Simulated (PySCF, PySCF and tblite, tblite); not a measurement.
# 2‐ethylphenol (C₈H₁₀O): conformers and averaged spectra, part 3 of 3

PySCF and tblite. Atoms count from 0.

### 17 Couplings, conformer 2: B3LYP/pcSseg-1+pcJ-1

Job settings and geometry (Å):

```
{"job": {"xc": "B3LYP", "basis": {"default": "pcSseg-1", "H": "pcJ-1"}, "nuclei": ["H", "F", "P", "Si", "B"], "kind": "j"}, "charge": 0, "multiplicity": 1}
C      2.463522    -0.205012     0.244927
C      1.436501    -0.197386    -0.886708
C      0.013995    -0.134133    -0.397344
C     -0.785763    -1.278303    -0.328775
C     -2.085025    -1.235187     0.170744
C     -2.603688    -0.019596     0.615948
C     -1.831465     1.135421     0.556600
C     -0.528231     1.082391     0.056625
O      0.177350     2.236400     0.028074
H      2.310806    -1.077654     0.896995
H      3.492242    -0.243198    -0.144801
H      2.372623     0.690804     0.879427
H      1.641514     0.645536    -1.575411
H      1.560989    -1.099460    -1.505300
H     -0.370136    -2.226847    -0.681552
H     -2.688849    -2.144025     0.210823
H     -3.621323     0.033121     1.010436
H     -2.217167     2.099088     0.894786
H      1.023480     2.078655    -0.403820
```

Standard output:

```text
coarse grid: 15976 points
cycle   1  E = -385.8899418526  dE =  1.310e+00  |g| = 7.125e-01  |ddm| = 3.955e+00
cycle   2  E = -385.8184241853  dE =  7.152e-02  |g| = 9.590e-01  |ddm| = 1.713e+00
cycle   3  E = -385.9942574504  dE = -1.758e-01  |g| = 1.285e-01  |ddm| = 1.089e+00
cycle   4  E = -385.9974258118  dE = -3.168e-03  |g| = 4.230e-02  |ddm| = 1.596e-01
cycle   5  E = -385.9978181318  dE = -3.923e-04  |g| = 1.346e-02  |ddm| = 5.518e-02
cycle   6  E = -385.9978570082  dE = -3.888e-05  |g| = 5.839e-03  |ddm| = 1.769e-02
cycle   7  E = -385.9978658699  dE = -8.862e-06  |g| = 1.217e-03  |ddm| = 6.022e-03
final grid: 154592 points
cycle   8  E = -386.0796717110  dE = -5.272e-05  |g| = 6.820e-03  |ddm| = 4.344e-02
cycle   9  E = -386.0796628426  dE =  8.868e-06  |g| = 9.223e-03  |ddm| = 1.369e-02
cycle  10  E = -386.0796830962  dE = -2.025e-05  |g| = 1.369e-03  |ddm| = 8.899e-03
cycle  11  E = -386.0796834607  dE = -3.646e-07  |g| = 2.129e-04  |ddm| = 1.413e-03
cycle  12  E = -386.0796834673  dE = -6.559e-09  |g| = 1.218e-04  |ddm| = 3.047e-04
cycle  13  E = -386.0796834711  dE = -3.788e-09  |g| = 3.888e-05  |ddm| = 1.480e-04
cycle  14  E = -386.0796834715  dE = -3.859e-10  |g| = 8.473e-06  |ddm| = 4.377e-05
converged SCF energy = -386.0796834715

Indirect spin-spin couplings (Hz)
  i      j    bonds     total        FC       PSO       DSO        SD
  9 H   10 H    2    -13.841   -13.689     2.368    -2.520         -
  9 H   11 H    2    -15.082   -14.996     2.100    -2.186         -
  9 H   12 H    3     16.951    17.309     2.273    -2.630         -
  9 H   13 H    3      5.228     5.304     0.300    -0.376         -
  9 H   14 H    5      0.160     0.065    -0.611     0.706         -
  9 H   17 H    6     -0.161    -0.015     0.643    -0.789         -
 10 H   11 H    2    -13.627   -13.520     2.299    -2.406         -
 10 H   12 H    3      4.038     4.097     0.217    -0.276         -
 10 H   13 H    3      3.673     3.772     0.310    -0.409         -
 10 H   14 H    5     -0.154    -0.058     0.534    -0.631         -
 10 H   16 H    7     -0.288    -0.130     0.765    -0.923         -
 11 H   12 H    3      4.354     4.422     0.339    -0.407         -
 11 H   13 H    3     17.652    18.019     2.275    -2.641         -
 11 H   15 H    6     -0.181    -0.023     0.677    -0.834         -
 11 H   18 H    6      0.328    -0.212    -2.718     3.258         -
 12 H   13 H    2    -16.510   -16.558     1.601    -1.553         -
 12 H   14 H    4     -0.771    -0.599     0.951    -1.123         -
 12 H   15 H    5      0.325     0.524     0.980    -1.179         -
 12 H   16 H    6     -0.745    -0.544     0.907    -1.108         -
 13 H   14 H    4     -0.233    -0.541    -1.667     1.975         -
 13 H   16 H    6     -0.338    -0.140     0.896    -1.093         -
 13 H   17 H    5      0.405     0.626     1.131    -1.351         -
 13 H   18 H    5     -0.386    -0.335     0.593    -0.643         -
 14 H   15 H    3      8.301     8.518     0.072    -0.288         -
 14 H   16 H    4      1.194     1.502     1.465    -1.774         -
 14 H   18 H    5     -0.201    -0.024     0.888    -1.065         -
 15 H   16 H    3      8.185     8.418     0.195    -0.428         -
 15 H   17 H    4      0.728     1.043     1.469    -1.784         -
 16 H   17 H    3      9.078     9.297     0.133    -0.352         -
 16 H   18 H    5      0.276     0.564     1.407    -1.696         -
 17 H   18 H    4     -0.359     0.057     2.226    -2.641         -
```

Wall time 44 s (1 thread of Arm Neoverse V2, shared host); peak memory 1.1 GiB.

In short: HOMO -6.16 eV, LUMO -0.33 eV; dipole 1.74 D.

### 18 Couplings, conformer 3: B3LYP/pcSseg-1+pcJ-1

Job settings and geometry (Å):

```
{"job": {"xc": "B3LYP", "basis": {"default": "pcSseg-1", "H": "pcJ-1"}, "nuclei": ["H", "F", "P", "Si", "B"], "kind": "j"}, "charge": 0, "multiplicity": 1}
C      2.634933    -0.630775    -0.187677
C      1.626117     0.496110    -0.312349
C      0.181686     0.109395    -0.136529
C     -0.248019    -1.186988     0.145830
C     -1.600985    -1.498420     0.301398
C     -2.554809    -0.495004     0.173699
C     -2.154072     0.810518    -0.108260
C     -0.800767     1.111098    -0.262259
O     -0.365865     2.363503    -0.537662
H      2.460737    -1.420030    -0.935510
H      3.656575    -0.252787    -0.339428
H      2.602089    -1.100729     0.807645
H      1.859367     1.292319     0.416389
H      1.731495     0.990045    -1.293941
H      0.494507    -1.980879     0.247928
H     -1.903549    -2.524313     0.521502
H     -3.617325    -0.720286     0.291888
H     -2.897987     1.607414    -0.211098
H     -1.123851     2.953998    -0.599456
```

Standard output:

```text
coarse grid: 15976 points
cycle   1  E = -385.8860235815  dE =  1.315e+00  |g| = 7.177e-01  |ddm| = 3.997e+00
cycle   2  E = -385.8107107365  dE =  7.531e-02  |g| = 9.679e-01  |ddm| = 1.737e+00
cycle   3  E = -385.9928612051  dE = -1.822e-01  |g| = 1.253e-01  |ddm| = 1.096e+00
cycle   4  E = -385.9959217260  dE = -3.061e-03  |g| = 4.094e-02  |ddm| = 1.378e-01
cycle   5  E = -385.9962973163  dE = -3.756e-04  |g| = 1.216e-02  |ddm| = 4.843e-02
cycle   6  E = -385.9963285047  dE = -3.119e-05  |g| = 5.483e-03  |ddm| = 1.584e-02
cycle   7  E = -385.9963364147  dE = -7.910e-06  |g| = 1.189e-03  |ddm| = 6.873e-03
final grid: 154592 points
cycle   8  E = -386.0796159222  dE = -6.256e-05  |g| = 7.008e-03  |ddm| = 4.973e-02
cycle   9  E = -386.0796062493  dE =  9.673e-06  |g| = 9.382e-03  |ddm| = 1.528e-02
cycle  10  E = -386.0796283275  dE = -2.208e-05  |g| = 1.475e-03  |ddm| = 1.023e-02
cycle  11  E = -386.0796288156  dE = -4.881e-07  |g| = 2.778e-04  |ddm| = 1.658e-03
cycle  12  E = -386.0796288291  dE = -1.348e-08  |g| = 1.656e-04  |ddm| = 3.638e-04
cycle  13  E = -386.0796288357  dE = -6.602e-09  |g| = 3.471e-05  |ddm| = 1.868e-04
cycle  14  E = -386.0796288359  dE = -2.566e-10  |g| = 1.013e-05  |ddm| = 4.376e-05
converged SCF energy = -386.0796288359

Indirect spin-spin couplings (Hz)
  i      j    bonds     total        FC       PSO       DSO        SD
  9 H   10 H    2    -14.618   -14.490     2.331    -2.458         -
  9 H   11 H    2    -13.294   -13.221     2.254    -2.326         -
  9 H   12 H    3     16.810    17.170     2.301    -2.661         -
  9 H   13 H    3      4.066     4.172     0.309    -0.415         -
  9 H   17 H    6     -0.204    -0.045     0.739    -0.898         -
  9 H   18 H    6     -0.195     0.017     1.122    -1.334         -
 10 H   11 H    2    -14.632   -14.506     2.331    -2.456         -
 10 H   12 H    3      4.104     4.184     0.239    -0.319         -
 10 H   13 H    3      4.327     4.402     0.216    -0.292         -
 10 H   14 H    5     -0.293    -0.195     0.851    -0.948         -
 10 H   18 H    6     -0.199    -0.019     1.063    -1.243         -
 11 H   12 H    3      4.302     4.404     0.286    -0.388         -
 11 H   13 H    3     16.871    17.231     2.297    -2.657         -
 11 H   17 H    6     -0.205    -0.045     0.745    -0.905         -
 11 H   18 H    6     -0.190     0.023     1.129    -1.341         -
 12 H   13 H    2    -21.515   -21.655     1.555    -1.415         -
 12 H   14 H    4     -1.634    -1.448     0.859    -1.045         -
 12 H   15 H    5      0.481     0.681     0.942    -1.142         -
 12 H   16 H    6     -1.314    -1.117     0.878    -1.076         -
 12 H   17 H    5      0.224     0.396     0.811    -0.983         -
 12 H   18 H    5     -0.186     0.065     1.564    -1.814         -
 13 H   14 H    4     -1.593    -1.403     0.895    -1.086         -
 13 H   15 H    5      0.479     0.681     0.950    -1.152         -
 13 H   16 H    6     -1.275    -1.077     0.881    -1.079         -
 13 H   17 H    5      0.220     0.392     0.810    -0.982         -
 13 H   18 H    5     -0.172     0.078     1.576    -1.825         -
 14 H   15 H    3      8.429     8.617    -0.005    -0.182         -
 14 H   16 H    4      1.109     1.409     1.439    -1.739         -
 14 H   18 H    5      0.563     0.861     1.476    -1.774         -
 15 H   16 H    3      8.318     8.561     0.191    -0.434         -
 15 H   17 H    4      0.607     0.924     1.459    -1.776         -
 16 H   17 H    3      8.662     8.874     0.077    -0.290         -
 17 H   18 H    4      0.212    -0.160    -2.174     2.546         -
```

Run time: 44 s. Hardware: 1 thread of Arm Neoverse V2, shared host; peak memory 1.1 GiB.

Key values: HOMO -6.11 eV, LUMO -0.22 eV; dipole 1.13 D.

### 19 Couplings, conformer 4: B3LYP/pcSseg-1+pcJ-1

Job settings and geometry (Å):

```
{"job": {"xc": "B3LYP", "basis": {"default": "pcSseg-1", "H": "pcJ-1"}, "nuclei": ["H", "F", "P", "Si", "B"], "kind": "j"}, "charge": 0, "multiplicity": 1}
C      2.532873    -0.681152    -0.150476
C      1.544122     0.452597    -0.362271
C      0.089555     0.116392    -0.143170
C     -0.358123    -1.139991     0.270547
C     -1.713448    -1.405132     0.462315
C     -2.648945    -0.397401     0.235996
C     -2.231230     0.863639    -0.176905
C     -0.872533     1.121502    -0.364360
O     -0.518516     2.363271    -0.764629
H      3.561125    -0.338171    -0.333456
H      2.489062    -1.067692     0.879181
H      2.333526    -1.520537    -0.834187
H      1.819749     1.291826     0.306644
H      1.667713     0.841301    -1.392387
H      0.370040    -1.933857     0.448529
H     -2.035124    -2.396634     0.787460
H     -3.714264    -0.591430     0.381723
H     -2.942562     1.671103    -0.361388
H      0.439255     2.410361    -0.844458
```

Standard output:

```text
coarse grid: 15976 points
cycle   1  E = -385.8866425370  dE =  1.324e+00  |g| = 7.169e-01  |ddm| = 3.986e+00
cycle   2  E = -385.8096243673  dE =  7.702e-02  |g| = 9.743e-01  |ddm| = 1.850e+00
cycle   3  E = -385.9924938573  dE = -1.829e-01  |g| = 1.288e-01  |ddm| = 1.186e+00
cycle   4  E = -385.9957369194  dE = -3.243e-03  |g| = 4.269e-02  |ddm| = 1.624e-01
cycle   5  E = -385.9961419661  dE = -4.050e-04  |g| = 1.366e-02  |ddm| = 5.916e-02
cycle   6  E = -385.9961838448  dE = -4.188e-05  |g| = 5.605e-03  |ddm| = 1.809e-02
cycle   7  E = -385.9961918741  dE = -8.029e-06  |g| = 1.259e-03  |ddm| = 5.458e-03
final grid: 154592 points
cycle   8  E = -386.0784855547  dE = -6.487e-05  |g| = 6.778e-03  |ddm| = 5.662e-02
cycle   9  E = -386.0784766015  dE =  8.953e-06  |g| = 9.183e-03  |ddm| = 1.388e-02
cycle  10  E = -386.0784968116  dE = -2.021e-05  |g| = 1.425e-03  |ddm| = 9.054e-03
cycle  11  E = -386.0784972315  dE = -4.198e-07  |g| = 2.724e-04  |ddm| = 1.591e-03
cycle  12  E = -386.0784972440  dE = -1.250e-08  |g| = 1.500e-04  |ddm| = 4.395e-04
cycle  13  E = -386.0784972496  dE = -5.638e-09  |g| = 4.391e-05  |ddm| = 1.777e-04
cycle  14  E = -386.0784972501  dE = -4.781e-10  |g| = 8.273e-06  |ddm| = 5.397e-05
converged SCF energy = -386.0784972501

Indirect spin-spin couplings (Hz)
  i      j    bonds     total        FC       PSO       DSO        SD
  9 H   10 H    2    -14.635   -14.499     2.347    -2.482         -
  9 H   11 H    2    -14.571   -14.430     2.351    -2.491         -
  9 H   12 H    3      4.148     4.220     0.188    -0.260         -
  9 H   13 H    3      4.171     4.243     0.180    -0.252         -
  9 H   14 H    5     -0.268    -0.170     0.850    -0.948         -
 10 H   11 H    2    -13.485   -13.399     2.262    -2.348         -
 10 H   12 H    3      4.441     4.540     0.236    -0.334         -
 10 H   13 H    3     15.981    16.343     2.283    -2.645         -
 10 H   17 H    6     -0.203    -0.043     0.751    -0.912         -
 11 H   12 H    3     15.899    16.262     2.288    -2.651         -
 11 H   13 H    3      4.415     4.512     0.226    -0.324         -
 11 H   17 H    6     -0.204    -0.045     0.738    -0.897         -
 12 H   13 H    2    -17.240   -17.371     1.665    -1.534         -
 12 H   14 H    4     -1.525    -1.341     0.812    -0.996         -
 12 H   15 H    5      0.447     0.648     0.928    -1.129         -
 12 H   16 H    6     -1.220    -1.021     0.872    -1.071         -
 12 H   17 H    5      0.218     0.393     0.811    -0.986         -
 12 H   18 H    5     -0.247    -0.899    -3.117     3.769         -
 13 H   14 H    4     -1.460    -1.267     0.880    -1.072         -
 13 H   15 H    5      0.448     0.651     0.944    -1.148         -
 13 H   16 H    6     -1.151    -0.951     0.877    -1.077         -
 13 H   17 H    5      0.209     0.382     0.806    -0.980         -
 13 H   18 H    5     -0.304    -1.001    -3.309     4.006         -
 14 H   15 H    3      8.566     8.762    -0.011    -0.186         -
 14 H   16 H    4      1.134     1.434     1.439    -1.739         -
 14 H   18 H    5     -0.174     0.010     0.888    -1.073         -
 15 H   16 H    3      8.169     8.403     0.190    -0.424         -
 15 H   17 H    4      0.765     1.081     1.471    -1.787         -
 16 H   17 H    3      9.043     9.261     0.145    -0.363         -
 16 H   18 H    5      0.285     0.578     1.420    -1.713         -
 17 H   18 H    4     -0.348     0.074     2.259    -2.681         -
```

Wall time 46 s (1 thread of Arm Neoverse V2, shared host); peak memory 1.1 GiB.

This run: HOMO -6.12 eV, LUMO -0.23 eV; dipole 1.90 D.

### 20 Averages: properties at wB97X-D/pcSseg-1 in chloroform

Job settings and geometry (Å):

```
{"job": {"study": "conf", "smiles": "CCc1ccccc1O", "search": {"seed": 7281, "n_embed": 90, "ff_keep": 18, "window": 3.0, "nmax": 8, "temps": [150, 200, 250, 298.15, 400], "t_ref": 298.15, "order": 0.0005, "geom": true}, "level": {"nmr": {"xc": "wB97X-D", "basis": "pcSseg-1", "solvent": "chloroform"}, "sp": {"xc": "CAM-B3LYP", "basis": "def2-SVPD", "solvent": "chloroform"}, "j": {"xc": "B3LYP", "basis": {"default": "pcSseg-1", "H": "pcJ-1"}, "nuclei": ["H", "F", "P", "Si", "B"], "top": 4}}, "kind": "conf"}, "charge": 0, "multiplicity": 1}
C     -2.514812    -0.154038     0.427592
C     -1.610621     0.126200    -0.770330
C     -0.151119    -0.049575    -0.455960
C      0.556311    -1.192558    -0.830251
C      1.902421    -1.368238    -0.506893
C      2.565432    -0.377847     0.211684
C      1.884126     0.774905     0.598033
C      0.537313     0.940109     0.269174
O     -0.159241     2.046280     0.623992
H     -2.280101     0.526978     1.258727
H     -3.575259    -0.016567     0.165235
H     -2.384350    -1.185971     0.788272
H     -1.877540    -0.541845    -1.604285
H     -1.782548     1.156726    -1.119751
H      0.030213    -1.965802    -1.397747
H      2.428624    -2.273223    -0.817335
H      3.619235    -0.495251     0.475128
H      2.400561     1.558266     1.162343
H      0.423319     2.647173     1.100351
```

Standard output:

```text
conformer  sym    E(xTB)   E(DFT)   G(298.15 K)  weight  dipole/D
    1     C1      0.000    0.000    0.000   0.6000    1.374
    2     C1      0.474    0.734    0.832   0.1474    2.254
    3     Cs      0.768    0.187    0.666   0.1950    1.259
    4     Cs      1.855    0.792    1.388   0.0576    2.405

mean shielding (ppm) by class
class atoms           150 K      200 K      250 K   298.15 K      400 K
  0 C  0            168.973    169.119    169.213    169.277    169.366
  1 C  1            158.477    158.685    158.839    158.954    159.125
  2 C  2             48.678      48.93      49.14     49.304     49.561
  3 C  3             47.854     48.012     48.122     48.199     48.311
  4 C  4             58.824     58.842     58.856     58.867     58.884
  5 C  5             50.133     50.106     50.077     50.052      50.01
  6 C  6             66.347     66.281     66.217     66.163     66.076
  7 C  7             22.954     22.946     22.937      22.93     22.918
  8 O  8            222.593    222.822     223.03    223.199    223.469
  9 H  9,10,11       30.157     30.151     30.147     30.145     30.141
 10 H  12,13         28.836      28.84     28.844     28.847     28.852
 11 H  14            23.975     23.976     23.976     23.976     23.977
 12 H  15            24.292     24.289     24.288     24.287     24.285
 13 H  16            24.009     24.004       24.0     23.996      23.99
 14 H  17            24.511     24.496     24.483     24.473     24.457
 15 H  18            26.698     26.682     26.668     26.658     26.641
```

Wall time 6.9 min (1 thread of Arm Neoverse V2, shared host). This counts the runs that the step sums up.

The search (ETKDG and KDG, MMFF94s, GFN2-xTB) embedded 90 structures, kept 4 distinct ones after the force field and 4 after xTB; 4 were carried on (window 3.0 kcal/mol at the search's own energies). Energies: CAM-B3LYP/def2-SVPD in chloroform with D3(BJ).

Conformer by conformer (298 K):

```csv
no.,group,mirror pair,ΔE xTB,ΔE DFT,ΔG,weight (%),μ (D),C0–C1–C2–C3 (°),C2–C7–O8–H18 (°),"A, B, C (GHz)"
1,C1,yes,0.00,0.00,0.00,60.0,1.37,101,-179,"2.72, 1.43, 1.01"
2,C1,yes,0.47,0.73,0.83,14.7,2.25,-100,5,"2.70, 1.43, 1.01"
3,Cs,no,0.77,0.19,0.67,19.5,1.26,1,180,"2.51, 1.47, 0.94"
4,Cs,no,1.85,0.79,1.39,5.8,2.40,2,-1,"2.51, 1.47, 0.94"
```

Energies in kcal/mol. ΔG holds xTB vibrations and rotation, symmetry numbers and mirror pairs.

Weights (%) by temperature:

```csv
no.,150 K,200 K,250 K,298 K,400 K
1,75.2,68.7,63.7,60.0,54.3
3,17.7,19.0,19.4,19.5,19.4
2,5.2,8.9,12.2,14.7,18.8
4,1.9,3.4,4.7,5.8,7.5
```

Other ways of weighting, at the same temperature:

```csv
scheme,1,3,2,4,mean μ (D)
DFT free energy,60,20,15,6,1.54
"DFT energy, symmetry counted",56,20,16,7,1.57
DFT energy alone,44,32,13,12,1.57
"xTB energy, symmetry counted",62,9,28,1,1.62
xTB free energy,66,8,25,1,1.60
lowest conformer only,100,0,0,0,1.37
equal weights,25,25,25,25,1.82
conformers found from three starts alone,80,0,20,0,1.55
```

Shifts against references run at the same level (¹³C TMS 185.3, ¹⁷O H2O 339.6, ¹H TMS 31.36 ppm of shielding), by class of atoms, at 298 K:

```csv
atoms,environment,no. 1,no. 3,no. 2,average
C7,aromatic carbon bearing oxygen,162.3,162.1,162.5,162.3
C3,aromatic CH,138.4,133.7,137.8,137.1
C2,substituted aromatic carbon,137.2,135.5,133.4,136.0
C5,aromatic CH,135.2,134.4,136.2,135.2
C4,aromatic CH,126.5,126.3,126.3,126.4
C6,aromatic CH,119.0,117.9,120.9,119.1
C1,sp3 CH2 on an aromatic ring,27.8,23.4,26.2,26.3
C0,methyl carbon,17.3,12.0,17.3,16.0
H14,hydrogen on an aromatic CH,7.39,7.37,7.39,7.39
H16,hydrogen on an aromatic CH,7.34,7.35,7.44,7.37
H15,hydrogen on an aromatic CH,7.06,7.12,7.07,7.07
H17,hydrogen on an aromatic CH,6.83,6.82,7.12,6.89
H18,hydrogen on a phenol-type oxygen,4.64,4.67,4.94,4.70
"H12, H13",hydrogen on an sp3 CH2 on an aromatic ring,2.53,2.54,2.48,2.51
"H9, H10, H11",hydrogen on a methyl carbon,1.16,1.37,1.12,1.22
O8,phenol-type oxygen,117.1,118.6,111.5,116.4
```

Couplings (Hz, B3LYP/pcSseg-1+pcJ-1; one pair named for each class, the eight largest averages at most for each number of bonds), from conformers that hold 100 % of the weight:

```csv
pair,bonds,no. 1,no. 3,no. 2,average
H12–H13,2,-14.0,-21.5,-16.5,-16.0
H9–H10,2,-13.8,-14.2,-14.2,-14.0
H16–H17,3,8.7,8.7,9.1,8.8
H9–H12,3,8.3,8.4,8.7,8.4
H15–H16,3,8.3,8.3,8.2,8.3
H14–H15,3,8.2,8.4,8.3,8.3
H14–H16,4,1.1,1.1,1.2,1.1
H12–H14,4,-0.5,-1.6,-0.5,-0.8
H15–H17,4,0.6,0.6,0.7,0.6
```

Effective distances for nuclear Overhauser effects, ⟨r⁻⁶⟩^(−1/6) as a mean over all pairs of two classes, so longer than the nearest pair where a class holds remote atoms (Å): H17···H18 2.34; H14···H15 2.48; H16···H17 2.49; H15···H16 2.50; H9···H12 2.63; H12···H18 2.74; H12···H14 2.75; H9···H14 3.04.

### 21 Results

This closing draws on all 3 parts.

```
                                            quantity                                                     value
                                          conformers       4; the first in weight is no. 1 (C1), 60 % at 298 K
                             root-mean-square dipole                                                    1.59 D
averaged ¹³C shifts (wB97X-D/pcSseg-1 in chloroform)  162.3, 137.1, 136.0, 135.2, 126.4, 119.1, 26.3, 16.0 ppm
 averaged ¹H shifts (wB97X-D/pcSseg-1 in chloroform)              7.39, 7.37, 7.07, 6.89, 4.70, 2.51, 1.22 ppm
```

In words: Conformer 1 leads with 60 % at 298 K, and its share goes from 75 % at 150 K to 54 % at 400 K. Among conformers over 5 %, C1 differs by 6.4 ppm, while the average moves by 0.6 ppm from 150 to 400 K. Protons on O, N, S or Se exchange and bind to solvent, so their values hold for the lone molecule only.
